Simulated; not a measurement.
**CH5AlO2: geometry optimisation**

Aim: relax CH5AlO2 at this level.

Method: RHF/def2-SVP; program: unnamed code.

### Step 1. The starting structure

SMILES `O[CH2][AlH][OH]`, 9 atoms, charge 0, spin multiplicity 1.

Atoms are counted from 1 here; the program's logs count them from 0.

Bond lengths: O1–C2 1.531 Å, O1–Al3 2.034 Å, O1–H5 0.976 Å, C2–Al3 1.950 Å, C2–H6 1.106 Å, C2–H7 1.107 Å, Al3–O4 1.728 Å, Al3–H8 1.600 Å, O4–H9 0.969 Å. Angles: C2–O1–Al3 64.5°, C2–O1–H5 109.8°, Al3–O1–H5 117.7°, O1–C2–Al3 70.3°, O1–C2–H6 106.8°, O1–C2–H7 110.1°, Al3–C2–H6 123.8°, Al3–C2–H7 123.5°, H6–C2–H7 110.3°, O1–Al3–C2 45.1°, O1–Al3–O4 113.4°, O1–Al3–H8 107.0°, C2–Al3–O4 118.1°, C2–Al3–H8 119.6°, O4–Al3–H8 122.3°, Al3–O4–H9 121.9°.

As a file:

```xyz
9

O    -0.63699    0.55078   -0.98729
C     0.87525    0.42269   -0.78682
Al   -0.05811   -0.55574    0.61764
O    -0.31657    0.24006    2.12993
H    -0.90475    0.07204   -1.79499
H     1.27006    1.44835   -0.66424
H     1.33566   -0.06322   -1.66828
H    -0.53667   -2.05872    0.34825
H    -0.93948   -0.10263    2.78870
```

### Step 2. Relaxation

input.yaml reads:

```yaml
crystal:
  periodic: [false, false, false]
  atoms:
    - { symbol: O, position_ang: [-0.63699, 0.550781, -0.987292] }
    - { symbol: C, position_ang: [0.875253, 0.422686, -0.786821] }
    - { symbol: Al, position_ang: [-0.058111, -0.55574, 0.617644] }
    - { symbol: O, position_ang: [-0.316573, 0.240057, 2.129932] }
    - { symbol: H, position_ang: [-0.90475, 0.072041, -1.794991] }
    - { symbol: H, position_ang: [1.270065, 1.44835, -0.664241] }
    - { symbol: H, position_ang: [1.335661, -0.063224, -1.668282] }
    - { symbol: H, position_ang: [-0.536673, -2.058723, 0.34825] }
    - { symbol: H, position_ang: [-0.939481, -0.102628, 2.788701] }
basis:
  gaussian: { orbitals: def2-SVP }
hamiltonian:
  xc: hf
output:
  forces: true
relax:
  f_tol: 0.003
  max_steps: 120
```

The run is started by

```
dft run input.yaml --threads 1 --pin off --max-ram 2560MiB --backend cpu --events-out ev --progress --plain --runs-dir out
```

Log:

```text
Warning: RAYON_NUM_THREADS=1 ignored (pool sized by the plan → 1); use --threads N
The last accepted step is kept in <dir> (removed where the run ends without a failure and the disk answers)
Engine: dft, aarch64-unknown-linux-gnu
Functional definition: HF
  exchange = exact_x
  correlation = 0
882 factors; integrals over basis functions are off by at most 4.5e-4 eV
mean field evaluation 1: about -11757.5376 eV, gradient 4.3e1 eV
mean field evaluation 2: about -11757.6008 eV, gradient 4.3e1 eV
mean field evaluation 4: about -11761.4330 eV, gradient 3.1e0 eV
mean field evaluation 8: about -11761.4746 eV, gradient 1.7e-4 eV
mean field -11761.47458808 eV, -432.2262188980 hartree, gradient 1.6e-5 eV, S^2 0.000000; 0 other end points of the search recorded, 0 dependent functions left out
the calculation of the forces begins
reference -11761.47458808 eV, -432.2262188980 hartree; 20, 20 occupied and 65, 65 virtual orbitals, 882 factors
relax step   1: F+E_penalty+E_count = -11761.47458808 eV  Δ(F+E_penalty+E_count) = +0.000e0 eV  max|allowed force component| = 1.303e0 eV/Å  Δτ_max = 0.0000 Å  (34 SCF iters, accepted)
these checks for a lower state are left out or cut short: starts, cluster_reference, orbital_swaps, neighbouring_geometries, increment
882 factors; integrals over basis functions are off by at most 4.4e-4 eV
mean field evaluation 16: about -11761.5657 eV, gradient 3.0e-3 eV
mean field -11761.56567400 eV, -432.2295662439 hartree, gradient 3.0e-5 eV, S^2 0.000000; 0 other end points of the search recorded, 0 dependent functions left out
the calculation of the forces begins
reference -11761.56567400 eV, -432.2295662439 hartree; 20, 20 occupied and 65, 65 virtual orbitals, 882 factors
relax step   2: F+E_penalty+E_count = -11761.56567400 eV  Δ(F+E_penalty+E_count) = -9.109e-2 eV  max|allowed force component| = 5.161e-1 eV/Å  Δτ_max = 0.0464 Å  (33 SCF iters, accepted)
these checks for a lower state are left out or cut short: starts, cluster_reference, orbital_swaps, neighbouring_geometries, increment
882 factors; integrals over basis functions are off by at most 4.3e-4 eV
mean field -11761.58578601 eV, -432.2303053468 hartree, gradient 2.9e-5 eV, S^2 0.000000; 0 other end points of the search recorded, 0 dependent functions left out
the calculation of the forces begins
reference -11761.58578601 eV, -432.2303053468 hartree; 20, 20 occupied and 65, 65 virtual orbitals, 882 factors
relax step   3: F+E_penalty+E_count = -11761.58578601 eV  Δ(F+E_penalty+E_count) = -2.011e-2 eV  max|allowed force component| = 2.638e-1 eV/Å  Δτ_max = 0.0248 Å  (32 SCF iters, accepted)
these checks for a lower state are left out or cut short: starts, cluster_reference, orbital_swaps, neighbouring_geometries, increment
882 factors; integrals over basis functions are off by at most 4.5e-4 eV
mean field evaluation 32: about -11761.6040 eV, gradient 3.3e-5 eV
mean field -11761.60403536 eV, -432.2309759978 hartree, gradient 3.3e-5 eV, S^2 0.000000; 0 other end points of the search recorded, 0 dependent functions left out
the calculation of the forces begins
reference -11761.60403536 eV, -432.2309759978 hartree; 20, 20 occupied and 65, 65 virtual orbitals, 882 factors
relax step   4: F+E_penalty+E_count = -11761.60403536 eV  Δ(F+E_penalty+E_count) = -1.825e-2 eV  max|allowed force component| = 6.650e-1 eV/Å  Δτ_max = 0.1011 Å  (31 SCF iters, accepted)
these checks for a lower state are left out or cut short: starts, cluster_reference, orbital_swaps, neighbouring_geometries, increment
882 factors; integrals over basis functions are off by at most 4.6e-4 eV
mean field -11761.60793765 eV, -432.2311194043 hartree, gradient 3.4e-5 eV, S^2 0.000000; 0 other end points of the search recorded, 0 dependent functions left out
the calculation of the forces begins
reference -11761.60793765 eV, -432.2311194043 hartree; 20, 20 occupied and 65, 65 virtual orbitals, 882 factors
relax step   5: F+E_penalty+E_count = -11761.60793765 eV  Δ(F+E_penalty+E_count) = -3.902e-3 eV  max|allowed force component| = 8.014e-1 eV/Å  Δτ_max = 0.0988 Å  (31 SCF iters, accepted)
these checks for a lower state are left out or cut short: starts, cluster_reference, orbital_swaps, neighbouring_geometries, increment
882 factors; integrals over basis functions are off by at most 4.6e-4 eV
mean field -11761.59782365 eV, -432.2307477219 hartree, gradient 3.4e-5 eV, S^2 0.000000; 0 other end points of the search recorded, 0 dependent functions left out
the calculation of the forces begins
reference -11761.59782365 eV, -432.2307477219 hartree; 20, 20 occupied and 65, 65 virtual orbitals, 882 factors
relax step   6: F+E_penalty+E_count = -11761.59782365 eV  Δ(F+E_penalty+E_count) = +1.011e-2 eV  max|allowed force component| = 3.260e-1 eV/Å  Δτ_max = 0.1257 Å  (30 SCF iters, rejected (line search))
these checks for a lower state are left out or cut short: starts, cluster_reference, orbital_swaps, neighbouring_geometries, increment
882 factors; integrals over basis functions are off by at most 4.7e-4 eV
mean field -11761.61749020 eV, -432.2314704541 hartree, gradient 3.3e-5 eV, S^2 0.000000; 0 other end points of the search recorded, 0 dependent functions left out
the calculation of the forces begins
reference -11761.61749020 eV, -432.2314704541 hartree; 20, 20 occupied and 65, 65 virtual orbitals, 882 factors
relax step   7: F+E_penalty+E_count = -11761.61749020 eV  Δ(F+E_penalty+E_count) = -9.553e-3 eV  max|allowed force component| = 1.617e-1 eV/Å  Δτ_max = 0.0302 Å  (32 SCF iters, accepted)
these checks for a lower state are left out or cut short: starts, cluster_reference, orbital_swaps, neighbouring_geometries, increment
882 factors; integrals over basis functions are off by at most 4.6e-4 eV
mean field -11761.61486651 eV, -432.2313740353 hartree, gradient 3.3e-5 eV, S^2 0.000000; 0 other end points of the search recorded, 0 dependent functions left out
the calculation of the forces begins
reference -11761.61486651 eV, -432.2313740353 hartree; 20, 20 occupied and 65, 65 virtual orbitals, 882 factors
relax step   8: F+E_penalty+E_count = -11761.61486651 eV  Δ(F+E_penalty+E_count) = +2.624e-3 eV  max|allowed force component| = 2.480e-1 eV/Å  Δτ_max = 0.0201 Å  (33 SCF iters, rejected (line search))
these checks for a lower state are left out or cut short: starts, cluster_reference, orbital_swaps, neighbouring_geometries, increment
882 factors; integrals over basis functions are off by at most 4.6e-4 eV
mean field evaluation 64: about -11761.6189 eV, gradient 3.2e-4 eV
mean field -11761.61893481 eV, -432.2315235425 hartree, gradient 3.3e-5 eV, S^2 0.000000; 0 other end points of the search recorded, 0 dependent functions left out
the calculation of the forces begins
reference -11761.61893481 eV, -432.2315235425 hartree; 20, 20 occupied and 65, 65 virtual orbitals, 882 factors
relax step   9: F+E_penalty+E_count = -11761.61893481 eV  Δ(F+E_penalty+E_count) = -1.445e-3 eV  max|allowed force component| = 4.645e-2 eV/Å  Δτ_max = 0.0097 Å  (33 SCF iters, accepted)
these checks for a lower state are left out or cut short: starts, cluster_reference, orbital_swaps, neighbouring_geometries, increment
882 factors; integrals over basis functions are off by at most 4.6e-4 eV
mean field -11761.61889695 eV, -432.2315221515 hartree, gradient 3.3e-5 eV, S^2 0.000000; 0 other end points of the search recorded, 0 dependent functions left out
the calculation of the forces begins
reference -11761.61889695 eV, -432.2315221515 hartree; 20, 20 occupied and 65, 65 virtual orbitals, 882 factors
relax step  10: F+E_penalty+E_count = -11761.61889695 eV  Δ(F+E_penalty+E_count) = +3.785e-5 eV  max|allowed force component| = 8.230e-2 eV/Å  Δτ_max = 0.0245 Å  (32 SCF iters, rejected (line search))
these checks for a lower state are left out or cut short: starts, cluster_reference, orbital_swaps, neighbouring_geometries, increment
882 factors; integrals over basis functions are off by at most 4.6e-4 eV
mean field -11761.61940340 eV, -432.2315407629 hartree, gradient 3.3e-5 eV, S^2 0.000000; 0 other end points of the search recorded, 0 dependent functions left out
the calculation of the forces begins
reference -11761.61940340 eV, -432.2315407629 hartree; 20, 20 occupied and 65, 65 virtual orbitals, 882 factors
relax step  11: F+E_penalty+E_count = -11761.61940340 eV  Δ(F+E_penalty+E_count) = -4.686e-4 eV  max|allowed force component| = 1.223e-2 eV/Å  Δτ_max = 0.0122 Å  (33 SCF iters, accepted)
these checks for a lower state are left out or cut short: starts, cluster_reference, orbital_swaps, neighbouring_geometries, increment
882 factors; integrals over basis functions are off by at most 4.7e-4 eV
mean field -11761.61954851 eV, -432.2315460958 hartree, gradient 3.3e-5 eV, S^2 0.000000; 0 other end points of the search recorded, 0 dependent functions left out
the calculation of the forces begins
reference -11761.61954851 eV, -432.2315460958 hartree; 20, 20 occupied and 65, 65 virtual orbitals, 882 factors
relax step  12: F+E_penalty+E_count = -11761.61954851 eV  Δ(F+E_penalty+E_count) = -1.451e-4 eV  max|allowed force component| = 2.454e-2 eV/Å  Δτ_max = 0.0160 Å  (33 SCF iters, accepted)
these checks for a lower state are left out or cut short: starts, cluster_reference, orbital_swaps, neighbouring_geometries, increment
882 factors; integrals over basis functions are off by at most 4.7e-4 eV
mean field -11761.61962082 eV, -432.2315487530 hartree, gradient 1.0e-5 eV, S^2 0.000000; 0 other end points of the search recorded, 0 dependent functions left out
the calculation of the forces begins
reference -11761.61962082 eV, -432.2315487530 hartree; 20, 20 occupied and 65, 65 virtual orbitals, 882 factors
relax step  13: F+E_penalty+E_count = -11761.61962082 eV  Δ(F+E_penalty+E_count) = -7.231e-5 eV  max|allowed force component| = 1.097e-2 eV/Å  Δτ_max = 0.0051 Å  (25 SCF iters, accepted)
these checks for a lower state are left out or cut short: starts, cluster_reference, orbital_swaps, neighbouring_geometries, increment
882 factors; integrals over basis functions are off by at most 4.7e-4 eV
mean field evaluation 96: about -11761.6191 eV, gradient 4.3e-1 eV
mean field -11761.61960214 eV, -432.2315480665 hartree, gradient 2.6e-5 eV, S^2 0.000000; 0 other end points of the search recorded, 0 dependent functions left out
the calculation of the forces begins
reference -11761.61960214 eV, -432.2315480665 hartree; 20, 20 occupied and 65, 65 virtual orbitals, 882 factors
relax step  14: F+E_penalty+E_count = -11761.61960214 eV  Δ(F+E_penalty+E_count) = +1.868e-5 eV  max|allowed force component| = 2.532e-2 eV/Å  Δτ_max = 0.0067 Å  (25 SCF iters, rejected (line search))
these checks for a lower state are left out or cut short: starts, cluster_reference, orbital_swaps, neighbouring_geometries, increment
882 factors; integrals over basis functions are off by at most 4.7e-4 eV
mean field -11761.61964319 eV, -432.2315495750 hartree, gradient 2.3e-5 eV, S^2 0.000000; 0 other end points of the search recorded, 0 dependent functions left out
the calculation of the forces begins
reference -11761.61964319 eV, -432.2315495750 hartree; 20, 20 occupied and 65, 65 virtual orbitals, 882 factors
relax step  15: F+E_penalty+E_count = -11761.61964319 eV  Δ(F+E_penalty+E_count) = -2.237e-5 eV  max|allowed force component| = 6.572e-3 eV/Å  Δτ_max = 0.0032 Å  (25 SCF iters, accepted)
these checks for a lower state are left out or cut short: starts, cluster_reference, orbital_swaps, neighbouring_geometries, increment
882 factors; integrals over basis functions are off by at most 4.7e-4 eV
mean field -11761.61964712 eV, -432.2315497194 hartree, gradient 2.6e-5 eV, S^2 0.000000; 0 other end points of the search recorded, 0 dependent functions left out
the calculation of the forces begins
reference -11761.61964712 eV, -432.2315497194 hartree; 20, 20 occupied and 65, 65 virtual orbitals, 882 factors
relax step  16: F+E_penalty+E_count = -11761.61964712 eV  Δ(F+E_penalty+E_count) = -3.931e-6 eV  max|allowed force component| = 4.722e-3 eV/Å  Δτ_max = 0.0041 Å  (24 SCF iters, accepted)
these checks for a lower state are left out or cut short: starts, cluster_reference, orbital_swaps, neighbouring_geometries, increment
882 factors; integrals over basis functions are off by at most 4.7e-4 eV
mean field -11761.61965009 eV, -432.2315498286 hartree, gradient 8.9e-6 eV, S^2 0.000000; 0 other end points of the search recorded, 0 dependent functions left out
the calculation of the forces begins
reference -11761.61965009 eV, -432.2315498286 hartree; 20, 20 occupied and 65, 65 virtual orbitals, 882 factors
relax step  17: F+E_penalty+E_count = -11761.61965009 eV  Δ(F+E_penalty+E_count) = -2.972e-6 eV  max|allowed force component| = 2.386e-3 eV/Å  Δτ_max = 0.0012 Å  (25 SCF iters, accepted)
882 factors; integrals over basis functions are off by at most 4.7e-4 eV
mean field evaluation 128: about -11761.6196 eV, gradient 1.5e-4 eV
mean field -11761.61965009 eV, -432.2315498286 hartree, gradient 8.9e-6 eV, S^2 0.000000; 1 other end points of the search recorded, 0 dependent functions left out
the calculation of the forces begins
reference -11761.61965009 eV, -432.2315498286 hartree; 20, 20 occupied and 65, 65 virtual orbitals, 882 factors
Total energy: -11761.61965009 eV, -432.2315498286 hartree
Atom 0 at    -0.609553     0.449177    -0.958387 Å, force     0.001641    -0.001190     0.000784 eV/Å
Atom 1 at     0.875535     0.395449    -0.790066 Å, force    -0.001051     0.002386     0.000014 eV/Å
Atom 2 at    -0.067255    -0.570319     0.615290 Å, force    -0.000898    -0.000163    -0.001980 eV/Å
Atom 3 at    -0.418279     0.209782     2.080923 Å, force    -0.000262     0.000177     0.000484 eV/Å
Atom 4 at    -0.949375     0.377236    -1.837739 Å, force    -0.000552    -0.000243    -0.000577 eV/Å
Atom 5 at     1.252531     1.412867    -0.737723 Å, force     0.001428     0.000151     0.000458 eV/Å
Atom 6 at     1.313757    -0.139095    -1.631139 Å, force    -0.000416    -0.000655    -0.000557 eV/Å
Atom 7 at    -0.366461    -2.109426     0.433396 Å, force     0.000028    -0.000285     0.000832 eV/Å
Atom 8 at    -0.942498    -0.072071     2.808346 Å, force     0.000081    -0.000178     0.000541 eV/Å
Dipole moment:    -0.106707    -0.037787    -0.442451 e Å
```

Wall time 24 s (1 thread of Arm Neoverse V1, shared host); peak memory 0.14 GiB.

Relaxation path: (the energy doesn't fall at every step)

```csv
step,energy from step 1 (eV),largest force component (eV/Å)
1,0.0000,1.3032
2,-0.0911,0.5161
3,-0.1112,0.2638
4,-0.1294,0.6650
5,-0.1334,0.8014
6,-0.1232,0.3260
7,-0.1429,0.1617
8,-0.1403,0.2480
9,-0.1443,0.0465
10,-0.1443,0.0823
11,-0.1448,0.0122
12,-0.1450,0.0245
13,-0.1450,0.0110
14,-0.1450,0.0253
15,-0.1451,0.0066
16,-0.1451,0.0047
17,-0.1451,0.0024
```

Bond lengths before and after, largest changes first:

```csv
bond,before (Å),after (Å),change (Å)
O1–Al3,2.034,1.952,-0.082
O1–C2,1.531,1.496,-0.035
Al3–O4,1.728,1.697,-0.031
O1–H5,0.976,0.945,-0.031
O4–H9,0.969,0.940,-0.029
Al3–H8,1.600,1.578,-0.022
C2–H6,1.106,1.086,-0.020
C2–H7,1.107,1.089,-0.018
```

### Step 3. What came out

```
             quantity      value
        energy gained  0.1451 eV
root mean square move    0.141 Å
        dipole moment     2.19 D
```

What this shows: Bond lengths: O1–C2 1.496 Å, O1–Al3 1.952 Å, O1–H5 0.945 Å, C2–Al3 1.948 Å, C2–H6 1.086 Å, C2–H7 1.089 Å, Al3–O4 1.697 Å, Al3–H8 1.578 Å, O4–H9 0.940 Å. Angles: C2–O1–Al3 67.3°, C2–O1–H5 117.3°, Al3–O1–H5 144.1°, O1–C2–Al3 67.6°, O1–C2–H6 108.4°, O1–C2–H7 109.3°, Al3–C2–H6 126.7°, Al3–C2–H7 120.6°, H6–C2–H7 110.9°, O1–Al3–C2 45.1°, O1–Al3–O4 113.5°, O1–Al3–H8 111.3°, C2–Al3–O4 119.7°, C2–Al3–H8 119.5°, O4–Al3–H8 120.6°, Al3–O4–H9 130.2°. No frequencies were computed here.
